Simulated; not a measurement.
# GeNH₃ + H₂: a complex and its separated parts

Aim: how far the complex at one end of a reaction step lies below its separated, relaxed parts, level by level.

Computed with an electronic-structure code, Gaussian basis. Level: PBE0-D4/def2-TZVP structures, single points in def2-TZVPP, no counterpoise correction.

Levels: SPW92, PBE-D4, BLYP-D4, r2SCAN-D4, B97M-V, PBE0-D4, B3LYP-D4, r2SCAN0-D4, BHLYP-D4, CAM-B3LYP-D4, wB97X-V, wB97M-V, B2PLYP, PBE-QIDH, RPA on PBE, Hartree-Fock, MP2, CCSD, CCSD(T).

Correlated methods freeze the cores. Filled d shells of the heavier atoms are correlated. B3LYP uses VWN-RPA correlation. B2PLYP carries no dispersion term here.

56 further runs of the same task are left out: 56 set aside as unsound or not needed.

## 1. Where the work starts

The complex: 7 atoms, charge 0, spin multiplicity 1.

Atoms are counted from 1 here; the program's logs count them from 0.

Bond lengths: Ge1–N3 1.703 Å, Ge1–H5 1.529 Å, Ge1–H6 1.542 Å, H2–H4 0.747 Å, N3–H7 1.020 Å. Angles: N3–Ge1–H5 117.8°, N3–Ge1–H6 128.8°, H5–Ge1–H6 113.3°, Ge1–N3–H7 110.9°.

Coordinates:

```
Ge   -0.7773   -0.3873   -0.3050
H     1.1643    1.2468    1.9576
N    -0.0231   -0.3683   -1.8321
H     1.4284    1.3583    1.2675
H    -1.7229    0.7638    0.0386
H    -0.6490   -1.4306    0.8238
H     0.5797   -1.1827   -1.9503
```

Its parts: GeNH₃ holds atoms 1, 3, 5, 6, 7; H₂ holds atoms 2, 4. Each part counts its atoms afresh in its own runs.

## 2. Relaxing GeNH₃ alone

relax-a/in.yaml reads:

```yaml
crystal:
  periodic: [false, false, false]
  atoms:
    - {symbol: Ge, position_ang: [-0.777263, -0.387281, -0.305016]}
    - {symbol: N, position_ang: [-0.023135, -0.368344, -1.832144]}
    - {symbol: H, position_ang: [-1.722901, 0.763816, 0.038632]}
    - {symbol: H, position_ang: [-0.648991, -1.430584, 0.823793]}
    - {symbol: H, position_ang: [0.579729, -1.182695, -1.950346]}
basis:
  gaussian: {orbitals: def2-TZVP}
hamiltonian: {xc: pbe0, dispersion: d4}
relax: {f_tol: 0.005, max_steps: 200}
```

On the command line:

```
dft run in.yaml --threads 2 --pin off --events-out ev --progress --plain --max-ram 4352MiB
```

The runs that follow: Relaxing H₂ alone; SPW92/def2-TZVPP; PBE-D4/def2-TZVPP; BLYP-D4/def2-TZVPP; r2SCAN-D4/def2-TZVPP; B97M-V/def2-TZVPP; PBE0-D4/def2-TZVPP; B3LYP-D4/def2-TZVPP; r2SCAN0-D4/def2-TZVPP; BHLYP-D4/def2-TZVPP; CAM-B3LYP-D4/def2-TZVPP; wB97X-V/def2-TZVPP; wB97M-V/def2-TZVPP; B2PLYP/def2-TZVPP; PBE-QIDH/def2-TZVPP; RPA on PBE/def2-TZVPP; CCSD(T)/def2-TZVPP; Vibrations of GeNH₃; Vibrations of H₂.

What does the calculation give? Wanted: complex less parts, CCSD(T)/def2-TZVPP; with zero-point energy; largest T1 diagnostic.

As calculated:

| quantity | value |
| --- | --- |
| complex less parts, CCSD(T)/def2-TZVPP | -1.35 kJ/mol |
| with zero-point energy | +2.02 kJ/mol |
| largest T1 diagnostic | 0.018 |

**Reading.** At CCSD(T) the complex lies 1.35 kJ/mol below its parts. Among the functionals PBE-QIDH lands nearest to CCSD(T) (-0.19 kJ/mol) and SPW92 farthest (-4.09 kJ/mol). By rung, the mean size of the error is: LDA 4.09, GGA 1.18, meta-GGA 0.68, hybrid 1.18, range-separated hybrid 1.10, double hybrid 0.68 kJ/mol. PBE-D4 gives a relative energy 2.03 kJ/mol too low, an error of 151 % of the reference. No counterpoise was applied, and triple zeta lacks some correlation, so the CCSD(T) reference has a basis error of its own, and close matches with it are partly luck. The restricted Hartree–Fock reference is unstable towards an unrestricted one at one or more of these structures.

Time and hardware: 122 of the runs behind this (inputs of 2 to 7 atoms) needed 0.1 to 49 s of wall time each (median 1.7 s), on 2 threads of Arm Neoverse V1. Of these: PBE-D4/def2-TZVPP (5 runs), 0.1 to 1.2 s each; PBE0-D4/def2-TZVPP (5 runs), 0.1 to 1.8 s each; CAM-B3LYP-D4/def2-TZVPP (5 runs), 0.15 to 2.1 s each; r2SCAN0-D4/def2-TZVPP (5 runs), 0.35 to 3.1 s each; wB97M-V/def2-TZVPP (5 runs), 0.25 to 7 s each; PBE0-D4/def2-TZVP vibrational analysis (5 runs), 0.25 to 49 s each. This isn't a like-for-like benchmark. The hosts were shared, so the times are rough. The program was a development build.
